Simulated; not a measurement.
**K2BO3: a trial structure relaxed**

Aim: relax a trial structure of K2BO3 and see where it ends.

Method: DFT PBE, scalar-relativistic, plane waves, PAW.

1 further run of the same task is left out (it didn't finish).

## Step 1: The structure to begin with

The structure is hexagonal, space group P6/mmm (No. 191). The conventional cell has a = 5.984 Å, b = 5.984 Å, c = 3.294 Å, α = 90.00°, β = 90.00°, γ = 120.00°. Around K (site symmetry -6m2) lie 6 O at 2.39 Å and 5 K at 3.29 to 3.45 Å and 3 B at 3.45 Å. B (site symmetry 6/mmm) is surrounded by 2 B at 3.29 Å and 12 O at 3.42 Å and 6 K at 3.45 Å. Around O (site symmetry mmm) lie 4 K at 2.39 Å.

Structure file:

```
CELL_PARAMETERS angstrom
5.98410 0.00000 0.00000
-2.99205 5.18238 0.00000
0.00000 0.00000 3.29436
ATOMIC_POSITIONS crystal
K 0.33333 0.66667 0.00000
K 0.66667 0.33333 0.00000
B 0.00000 0.00000 0.00000
O 0.50000 0.00000 0.50000
O 0.50000 0.50000 0.50000
O 0.00000 0.50000 0.50000
```

A structure generator made this guess: species swapped into a database cell of GdB2Ru3 (P6/mmm, No. 191), with B on the Gd sites, K on the B sites and O on the Ru sites. The dimensions are guesses.

## Step 2: The guess as it stands, on a coarse mesh

File input.yaml:

```yaml
crystal:
  lattice:
    - [5.98409974, 0.0, 0.0]
    - [-2.99204987, 5.1823824, 0.0]
    - [0.0, 0.0, 3.29435954]
  atoms:
    - { symbol: K, position: [0.33333333, 0.66666667, 0.0] }
    - { symbol: K, position: [0.66666667, 0.33333333, 0.0] }
    - { symbol: B, position: [0.0, 0.0, 0.0] }
    - { symbol: O, position: [0.5, 0.0, 0.5] }
    - { symbol: O, position: [0.5, 0.5, 0.5] }
    - { symbol: O, position: [0.0, 0.5, 0.5] }
basis:
  ecutwfc: 420
kpoints:
  mp_grid: { grid: [3, 3, 6] }
hamiltonian:
  xc: pbe
scf:
  occupations: { method: gaussian, width: 0.1 }
  lower_state_search: "off"
output:
  forces: true
  stress: true
  eigenvalues: true
```

Launch:

```console
dft run input.yaml --threads 1 --pin off --max-ram 2048MiB --backend cpu --events-out ev --progress --plain --runs-dir out
```

Standard output (excerpt; [...] marks lines left out):

```text
Warning: RAYON_NUM_THREADS=1 ignored (pool sized by the plan → 1); use --threads N
[...]
Pseudopotentials: kind: paw
Pseudopotential: K, paw, valence charge 9, recommended cutoff 420 eV (normal), K.paw
Pseudopotential: B, paw, valence charge 3, recommended cutoff 420 eV (normal), B.paw
Pseudopotential: O, paw, valence charge 6, recommended cutoff 420 eV (normal), O.paw
Functional definition: PBE
[...]
Crystal: 6 atoms, lattice volume = 102.164 Å³
Basis set: ecut = 420 eV, 2003 PW (Γ), exchange–correlation on 80×80×48 points (8 copies of the dense FFT grid, shifted against one another)
Bands: 26, of which v1, the nominal top of the filled ones, is band 20 counted from 1 (19 counted from 0)
Symmetry: 24 space group operations
Space group: P6/mmm (ITA 191), of the structure as read, at distance tolerance 4.7e-5 Å
k-points: 12 of 54
[...]
SCF iter   1: F=—  HF=-4919.102071 eV  |F-HF|=—  |Δ(HF+E_count)|=         —  Δρ=1.28e-2  dr2=7.02e-2  ethr=1.77e-3  ⟨swp⟩=6.2  Hψ=1535  notcnv=0
[...]
SCF iter   8: F=-4919.095174 eV  HF=-4919.095174 eV  |F-HF|=6.23e-9  |Δ(HF+E_count)|=   1.12e-7  Δρ=4.77e-6  dr2=2.23e-8  ethr=2.56e-10  ⟨swp⟩=8.6  Hψ=1235  notcnv=0
[...]
SCF converged after 8 iterations
Free energy (F): -4919.095174 eV
[...]
E sigma→0 (E₀):  -4919.061305 eV
Entropy (-TS):   -0.067738 eV (-11.290 meV/atom)
Fermi energy:    2.402896 eV
[...]
--- Forces (eV/Å), atoms counted from 1 ---
  atom   1  K     -0.00000000    -0.00000000     0.00000000
  atom   2  K     -0.00000000     0.00000000     0.00000000
  atom   3  B      0.00000000     0.00000000     0.00000000
  atom   4  O      0.00000000     0.00000000     0.00000000
  atom   5  O     -0.00000000     0.00000000     0.00000000
  atom   6  O      0.00000000    -0.00000000     0.00000000
[...]
--- Stress (GPa, compression-positive) ---
        7.162334       0.000000       0.000000
        0.000000       7.162334       0.000000
        0.000000       0.000000      16.144273
  P = ⅓ Tr σ = 10.1563 GPa (101.563 kbar)
--- Band table (eV; the first three rows and the last of 12) ---
  k-point 0: bands = ["-23.8260", "-23.6459", "-13.2898", "-13.2898", "-12.9977", "-7.3471", "-7.3471", "-7.1116", "-6.7898", "-6.7689", "-6.7689", "-2.9375", "0.5720", "0.9001", "0.9001", "1.9379", "1.9379", "2.4593", "2.6604", "2.6604", "2.7569", "4.1609", "4.1609", "5.4413", "10.4657", [...]
[...]
```

It took 3.9 s on 1 thread of Arm Neoverse N1, shared host; peak memory 0.33 GiB.

From the probe: pressure 10.2 GPa, largest force 0.00 eV/Å, gap on this mesh none (metal). A cheap, loose relaxation comes first.

## Step 3: Spin check on a coarse mesh

Edit input.yaml of step 2 so:

```diff
@@ -9,5 +9,5 @@
     - { symbol: B, position: [0.0, 0.0, 0.0] }
-    - { symbol: O, position: [0.5, 0.0, 0.5] }
-    - { symbol: O, position: [0.5, 0.5, 0.5] }
-    - { symbol: O, position: [0.0, 0.5, 0.5] }
+    - { symbol: O, position: [0.5, 0.0, 0.5], spin: 1.0 }
+    - { symbol: O, position: [0.5, 0.5, 0.5], spin: 1.0 }
+    - { symbol: O, position: [0.0, 0.5, 0.5], spin: 1.0 }
 basis:
@@ -25 +25,4 @@
   eigenvalues: true
+  populations: true
+magnetization:
+  spin_polarized: true
```

Launch:

```console
dft run input.yaml --threads 1 --pin off --max-ram 2048MiB --backend cpu --events-out ev --progress --plain --runs-dir out
```

Standard output (excerpt; [...] marks lines left out):

```text
[...]
SCF converged after 15 iterations
Magnetization: 3.0360 μB (21.0180 up, 17.9820 down)
Absolute magnetization: 3.8435 μB (∫|ρ↑−ρ↓|, with the PAW one-centre terms)
Spin contamination: 0.1994 ħ² per cell (⟨S²⟩ above its minimum at these occupations)
Per-site moments (μB) at R_I (Å): [(0.05659467934406002, 0.9845988765374141), (0.05659467934405999, 0.9845988765374141), (-0.2917898598928349, 1.35892331025), (1.0469073294779292, 0.9845988765374141), (1.0469073294779296, 0.9845988765374141), (1.0469073294779307, 0.9845988765374141)]
Free energy (F): -4920.092926 eV
[...]
E sigma→0 (E₀):  -4920.079307 eV
Entropy (-TS):   -0.027238 eV (-4.540 meV/atom)
Fermi energy:    2.968398 eV
[...]
--- Forces (eV/Å), atoms counted from 1 ---
  atom   1  K      0.00000000     0.00000000     0.00000000
  atom   2  K      0.00000000    -0.00000000     0.00000000
  atom   3  B      0.00000000     0.00000000     0.00000000
  atom   4  O      0.00000000    -0.00000000     0.00000000
  atom   5  O     -0.00000000    -0.00000000     0.00000000
  atom   6  O     -0.00000000     0.00000000     0.00000000
[...]
--- Stress (GPa, compression-positive) ---
        8.117256       0.000000       0.000000
       -0.000000       8.117256       0.000000
        0.000000       0.000000      17.010026
  P = ⅓ Tr σ = 11.0815 GPa (110.815 kbar)
--- Band table (eV; the first three rows and the last of 24) ---
[... band rows left out ...]
[...]
--- Löwdin populations: 6 sites ---
  site symbol       q [e]    m [muB]
     0      K      8.1476     0.0348
     1      K      8.1476     0.0348
     2      B      2.7253    -0.4088
     3      O      6.5908     1.1339
     4      O      6.5908     1.1339
     5      O      6.5908     1.1339
  spilling = 0.005308 (of n_electrons = 39.000000)
```

Wall time 13 s (1 thread of Arm Neoverse N1, shared host); peak memory 0.35 GiB.

Site by site:

```
atom  moment in the atom's sphere (μB)  Löwdin electrons
  K1                              0.06              8.15
  K2                              0.06              8.15
  B3                             -0.29              2.73
  O4                              1.05              6.59
  O5                              1.05              6.59
  O6                              1.05              6.59
```

The Löwdin counts miss 0.21 of the 39 electrons, which the atomic orbitals do not span, so they are no charges.

The same cell is solved with trial moments on O. The largest site moment that stays is 1.05 μB and the cell's total 3.04 μB. The workflow keeps spin only above 0.25 μB on a site, so spin is kept from here on.

(Part 1 of 2 ends here.)
